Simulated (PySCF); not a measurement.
# WNF₃: singlet, from a square planar start

Aim: relax WNF₃ as a singlet from a hand-made square planar geometry, check by its vibrations whether the end is a minimum, and collect its spectrum and constants.

The runs use PySCF 2.14.0; PBE0, basis W def2-TZVP with ECP60, N def2-TZVP, F def2-TZVP, scalar-relativistic core potentials, no spin–orbit coupling, density fitting.

**1. Starting geometry**

5 atoms, charge 0, spin multiplicity 1.

Bond lengths: W1–N2 1.800 Å, W1–F3 2.010 Å, W1–F4 2.010 Å, W1–F5 2.010 Å. Angles: N2–W1–F3 90.0°, N2–W1–F4 180.0°, N2–W1–F5 90.0°, F3–W1–F4 90.0°, F3–W1–F5 180.0°, F4–W1–F5 90.0°.

Z-matrix (Å, degrees; charge 0 multiplicity 1):
```
W
N  1 1.8000
F  1 2.0100 2 90.00
F  1 2.0100 3 90.00 2 180.00
F  1 2.0100 2 90.00 3 180.00
```

**2. Relaxation: square planar start, singlet**

The steps below are one call of a driver around PySCF. For each, scf.py gives the equivalent set-up of the SCF; relaxations use the driver's own optimiser. Before each start the driver seeks the lowest SCF state from one or more starting densities and follows internal instabilities, so scf.py alone need not reach the same state.

The program finds C2v symmetry in the start, which this walk keeps. The walk stops when the largest gradient is under 0.0003 Eh/bohr and the energy has settled too.

Input file scf.py:

```python
from pyscf import gto, scf, dft
mol = gto.M(atom='''
W      0.000000    -0.050917     0.000000
N      0.000000    -1.850917     0.000000
F      2.010000    -0.050917     0.000000
F      0.000000     1.959083     0.000000
F     -2.010000    -0.050917    -0.000000''',
    basis={'W': 'def2-TZVP', 'N': 'def2-TZVP', 'F': 'def2-TZVP'},
    ecp={'W': 'def2-TZVP'},
    charge=0, spin=0)
mf = dft.RKS(mol, xc='PBE0')
mf.grids.atom_grid = (50, 194)
aux = {'W': 'def2-universal-JKFIT', 'N': 'def2-universal-JKFIT', 'F': 'def2-universal-JKFIT'}
mf = mf.density_fit(auxbasis=aux)
mf.kernel()
```

Energy and gradient, step by step:

```tsv
step	energy (Eh)	change (kJ/mol)	largest symmetric gradient (Eh/bohr)
0	-421.152351	0.00	0.14344
1	-421.197543	-118.65	0.02740
2	-421.202168	-130.79	0.01207
3	-421.202666	-132.10	0.00263
4	-421.202696	-132.18	0.00068
5	-421.202696	-132.18	0.00023
```

The walk needed 27 s of wall time on 8 threads, shared host.

Positions (Å) and forces (eV/Å) along the way:

```
step 0
W    0.000  -0.051   0.000   0.000  -7.376   0.000
N    0.000  -1.851   0.000   0.000   6.912   0.000
F    2.010  -0.051   0.000  -3.335   0.760   0.000
F    0.000   1.959   0.000   0.000  -1.057   0.000
F   -2.010  -0.051   0.000   3.335   0.760   0.000
step 1
W    0.000  -0.124   0.000   0.000   0.559   0.000
N    0.000  -1.755   0.000   0.000  -1.409   0.000
F    1.900  -0.019   0.000  -1.213   0.440   0.000
F    0.000   1.872   0.000   0.000  -0.030   0.000
F   -1.900  -0.019   0.000   1.213   0.440   0.000
step 3
W    0.000  -0.171   0.000   0.000   0.011   0.000
N    0.000  -1.827   0.000   0.000   0.068   0.000
F    1.846   0.063   0.000  -0.135  -0.050   0.000
F    0.000   1.828   0.000   0.000   0.020   0.000
F   -1.846   0.063   0.000   0.135  -0.050   0.000
step 5
W    0.000  -0.169   0.000   0.000  -0.012   0.000
N    0.000  -1.824   0.000   0.000   0.009   0.000
F    1.843   0.058   0.000   0.000   0.001   0.000
F    0.000   1.831   0.000   0.000   0.000   0.000
F   -1.843   0.058   0.000   0.000   0.001   0.000
```

End point (C2v, 5 steps, 132.2 kJ/mol gained): W–F 1.857 Å (×2), W–F 2.000 Å, W–N 1.655 Å; F–W–F 83.0° (×2), F–W–F 165.9°, F–W–N 97.0° (×2), F–W–N 180.0°.

**3. Frequencies**

On the finer grid the gradient is checked again; gradients at displacements of ±0.01 bohr then give force constants and infrared intensities.

Changes to scf.py since step 2:

```diff
@@ -3,5 +3,5 @@
-W      0.000000    -0.050917     0.000000
-N      0.000000    -1.850917     0.000000
-F      2.010000    -0.050917     0.000000
-F      0.000000     1.959083     0.000000
-F     -2.010000    -0.050917    -0.000000''',
+W     -0.000000    -0.092180    -0.000000
+N     -0.000000    -1.746619    -0.000000
+F      1.843063     0.135272     0.000000
+F      0.000000     1.908059     0.000000
+F     -1.843063     0.135272    -0.000000''',
@@ -12 +12 @@
-mf.grids.atom_grid = (50, 194)
+mf.grids.atom_grid = (75, 302)
```

The driver hands on the density of the step before, so the log starts near convergence.

SCF at the final geometry:

```text
init E= -421.202762334949
  HOMO = -0.339868848590308  LUMO = -0.221465512788797  gap/eV = 3.22192
cycle= 1 E= -421.202762332657  delta_E= 2.29e-09  |g|= 0.000109  |ddm|= 7.37e-05
  HOMO = -0.339874761770341  LUMO = -0.221457241959392  gap/eV = 3.22230
cycle= 2 E= -421.202762283747  delta_E= 4.89e-08  |g|= 0.000498  |ddm|= 0.000327
  HOMO = -0.339868426250455  LUMO = -0.221462881687604  gap/eV = 3.22198
cycle= 3 E= -421.202762335031  delta_E= -5.13e-08  |g|= 1.58e-05  |ddm|= 0.000272
  HOMO = -0.339869251925836  LUMO = -0.221463466888135  gap/eV = 3.22199
cycle= 4 E= -421.202762335074  delta_E= -4.25e-11  |g|= 7.5e-07  |ddm|= 7.25e-06
  HOMO = -0.339869465522497  LUMO = -0.221463584622512  gap/eV = 3.22199
Extra cycle  E= -421.202762335074  delta_E= -2.27e-13  |g|= 1.43e-06  |ddm|= 1.04e-06
converged SCF energy = -421.202762335074
```

The whole step took 96 s.

Geometry: C2v; W–F 1.857 Å (×2), W–F 2.000 Å, W–N 1.654 Å; F–W–F 83.0° (×2), F–W–F 165.9°, F–W–N 97.0° (×2), F–W–N 180.0°.

Harmonic modes (main isotopes):

| symmetry | ω (cm⁻¹) | IR (km/mol) | type |
| --- | --- | --- | --- |
| b1 | 277i | 35.8 | bend |
| b1 | 91i | 50.9 | bend |
| b2 | 224 | 19.4 | bend |
| a1 | 279 | 7.9 | bend |
| b2 | 378 | 2.2 | bend |
| a1 | 539 | 90.9 | stretch |
| b2 | 689 | 258 | stretch |
| a1 | 699 | 20.6 | stretch |
| a1 | 1161 | 97.4 | stretch |

2 modes are imaginary, the largest at 277i cm⁻¹: a saddle point, not a minimum.

Properties at this point:

```
Dipole moment                                                   : 1.44 D
Highest occupied level                                          : -9.25 eV
Lowest empty level                                              : -6.03 eV
Rotational constants                                            : 0.1477, 0.1306, 0.06931 cm⁻¹
Zero-point energy (real modes)                                  : 23.7 kJ/mol
Principal polarisabilities                                      : 28.6, 41.8, 54.5 bohr³
Atomisation energy without zero-point energy                    : 1891 kJ/mol
Principal traceless quadrupole moments about the centre of mass : -10.52, -4.11, 14.63 D Å
```

Charges (e) and bond orders:

```
atom  Mulliken  Löwdin  polar tensor  Mayer order to W1
  W1      1.48    0.96          2.82                  –
  N2     -0.30   -0.20         -0.70               3.07
F3,5     -0.34   -0.19         -0.67               1.04
  F4     -0.50   -0.38         -0.78               0.79
```

Mulliken populations on W1 (outside its core potential): s 2.29, p 6.40, d 3.61, f 0.23.

**4. Downhill along the imaginary mode**


The program finds Cs symmetry in the start, which this walk keeps. Threshold on the gradient: 0.0003 Eh/bohr, with a further test on the energy change.

Changes to scf.py since step 3:

```diff
@@ -3,5 +3,5 @@
-W     -0.000000    -0.092180    -0.000000
-N     -0.000000    -1.746619    -0.000000
-F      1.843063     0.135272     0.000000
-F      0.000000     1.908059     0.000000
-F     -1.843063     0.135272    -0.000000''',
+W      0.000000    -0.092083    -0.009234
+N      0.000000    -1.746523     0.120000
+F      1.843063     0.135369    -0.040731
+F      0.000000     1.908156     0.082420
+F     -1.843063     0.135369    -0.040731''',
@@ -12 +12 @@
-mf.grids.atom_grid = (75, 302)
+mf.grids.atom_grid = (50, 194)
```

Energy and gradient, step by step:

```tsv
step	energy (Eh)	change (kJ/mol)	largest symmetric gradient (Eh/bohr)
0	-421.204774	0.00	0.00846
1	-421.216590	-31.02	0.02482
2	-421.240339	-93.38	0.03339
3	-421.268701	-167.84	0.05288
4	-421.301450	-253.82	0.07963
5	-421.323442	-311.56	0.04908
6	-421.326910	-320.67	0.08127
7	-421.336019	-344.58	0.01907
8	-421.337971	-349.71	0.02590
9	-421.338751	-351.76	0.00750
10	-421.339737	-354.34	0.00449
11	-421.339948	-354.90	0.00504
12	-421.339991	-355.01	0.00096
13	-421.339998	-355.03	0.00033
14	-421.339998	-355.03	0.00004
```

The walk took 74 s.

After 14 steps and 355.0 kJ/mol it ends at C3v: W–F 1.852 Å (×3), W–N 1.653 Å; F–W–F 113.6°, F–W–F 114.1° (×2), F–W–N 104.5° (×3).

**5. Hessian and properties**

As before: finer grid, then central differences.

Changes to scf.py since step 4:

```diff
@@ -3,5 +3,5 @@
-W      0.000000    -0.092083    -0.009234
-N      0.000000    -1.746523     0.120000
-F      1.843063     0.135369    -0.040731
-F      0.000000     1.908156     0.082420
-F     -1.843063     0.135369    -0.040731''',
+W     -0.000007    -0.015213     0.011013
+N     -0.000617    -1.354395     0.980497
+F      1.549384    -0.158181    -0.994294
+F      0.003385     1.419056     1.183428
+F     -1.552266    -0.153987    -0.990451''',
@@ -12 +12 @@
-mf.grids.atom_grid = (50, 194)
+mf.grids.atom_grid = (75, 302)
```

Log of the central SCF (cycles and frontier levels):

```text
init E= -421.339985264114
  HOMO = -0.347151759247928  LUMO = -0.0933657585689515  gap/eV = 6.90587
cycle= 1 E= -421.339985263196  delta_E= 9.18e-10  |g|= 8.03e-05  |ddm|= 5.48e-05
  HOMO = -0.347135190446843  LUMO = -0.0933669992388019  gap/eV = 6.90538
cycle= 2 E= -421.339985256181  delta_E= 7.01e-09  |g|= 0.000206  |ddm|= 0.000135
  HOMO = -0.347148217361209  LUMO = -0.0933636555975825  gap/eV = 6.90583
cycle= 3 E= -421.33998526382  delta_E= -7.64e-09  |g|= 5.23e-05  |ddm|= 0.000112
  HOMO = -0.347147273409073  LUMO = -0.0933655111842184  gap/eV = 6.90575
cycle= 4 E= -421.339985264336  delta_E= -5.16e-10  |g|= 1.02e-07  |ddm|= 2.6e-05
  HOMO = -0.347147253285995  LUMO = -0.093365492202978  gap/eV = 6.90575
cycle= 5 E= -421.339985264336  delta_E=    0  |g|= 1.42e-08  |ddm|= 9.44e-08
  HOMO = -0.347147256278566  LUMO = -0.0933654963571587  gap/eV = 6.90575
Extra cycle  E= -421.339985264335  delta_E= 1.14e-12  |g|= 1.93e-08  |ddm|= 2.76e-08
converged SCF energy = -421.339985264335
```

The whole step took 83 s.

Geometry: C3v; W–F 1.852 Å (×3), W–N 1.653 Å; F–W–F 113.7° (×3), F–W–N 104.8° (×3).

Modes, for the most abundant isotopes:

| symmetry | ω (cm⁻¹) | IR (km/mol) | μ (u) |
| --- | --- | --- | --- |
| e | 181 | 17.8 | 20.35 |
| a1 | 221 | 8.0 | 22.60 |
| e | 335 | 13.7 | 16.02 |
| e | 705 | 285 | 21.83 |
| a1 | 708 | 52.2 | 19.40 |
| a1 | 1179 | 53.9 | 14.99 |

Every mode is real; the point is a minimum.

Properties at this point:

```
Dipole moment                                                   : 2.19 D
Highest occupied level                                          : -9.45 eV
Lowest empty level                                              : -2.54 eV
Rotational constants                                            : 0.1184, 0.1184, 0.09223 cm⁻¹
Zero-point energy                                               : 27.2 kJ/mol
Principal polarisabilities                                      : 34.6, 34.6, 45.2 bohr³
Atomisation energy without zero-point energy                    : 2252 kJ/mol
Principal traceless quadrupole moments about the centre of mass : -1.05, 0.53, 0.53 D Å
Entropy at 298.15 K and 1 bar                                   : 322.1 J/(mol K)
Heat capacity Cp at 298.15 K                                    : 81.0 J/(mol K)
Enthalpy at 298.15 K above 0 K                                  : 17.31 kJ/mol
Rotational symmetry number                                      : 3
```

Charges (e) and bond orders:

```tsv
atom	Mulliken	Löwdin	polar tensor	Mayer order to W1
W1	1.49	0.94	2.35	–
N2	-0.39	-0.30	-0.54	2.85
F3,4,5	-0.36	-0.21	-0.60	0.98
```

Mulliken populations on W1 (outside its core potential): s 2.34, p 6.31, d 3.68, f 0.18.

**6. All stationary points**

| spin | group | bonds | imaginary modes (cm⁻¹) | ΔE (kJ/mol) | with zero-point energy |
| --- | --- | --- | --- | --- | --- |
| singlet | C3v | W–F 1.852 Å (×3), W–N 1.653 Å | none | 0.0 | 0.0 |
| singlet | C2v | W–F 1.857 Å (×2), W–F 2.000 Å, W–N 1.654 Å | 277i, 91i | 360.3 | – |

**7. What came out**

| quantity | value |
| --- | --- |
| minimum | singlet, C3v |
| geometry | W–F 1.852 Å (×3), W–N 1.653 Å; F–W–F 113.7° (×3), F–W–N 104.8° (×3) |
| wavenumbers (cm⁻¹) | 181 (e), 221 (a1), 335 (e), 705 (e), 708 (a1), 1179 (a1) |
| dipole moment | 2.19 D |
| highest occupied, lowest empty level | -9.45, -2.54 eV |
| polar-tensor charge of W1 | +2.35 e |
| zero-point energy | 27.2 kJ/mol |
| entropy at 298.15 K | 322.1 J/(mol K) |
| atomisation energy (no zero-point energy) | 2252 kJ/mol |

From C2v at the start the molecule goes to a C3v minimum, after a stop at a second-order saddle point 360.3 kJ/mol higher, from which it was pushed off along an imaginary mode. In the infrared the band at 705 cm⁻¹ (e, stretch) leads. Other starts or spin states, not run here, may lie lower. Whether spin polarisation would lower the closed shell was not checked. Spin–orbit coupling, left out here, can matter for elements this heavy.

The search up to here needed 4.9 min of wall time on 8 threads, shared host.
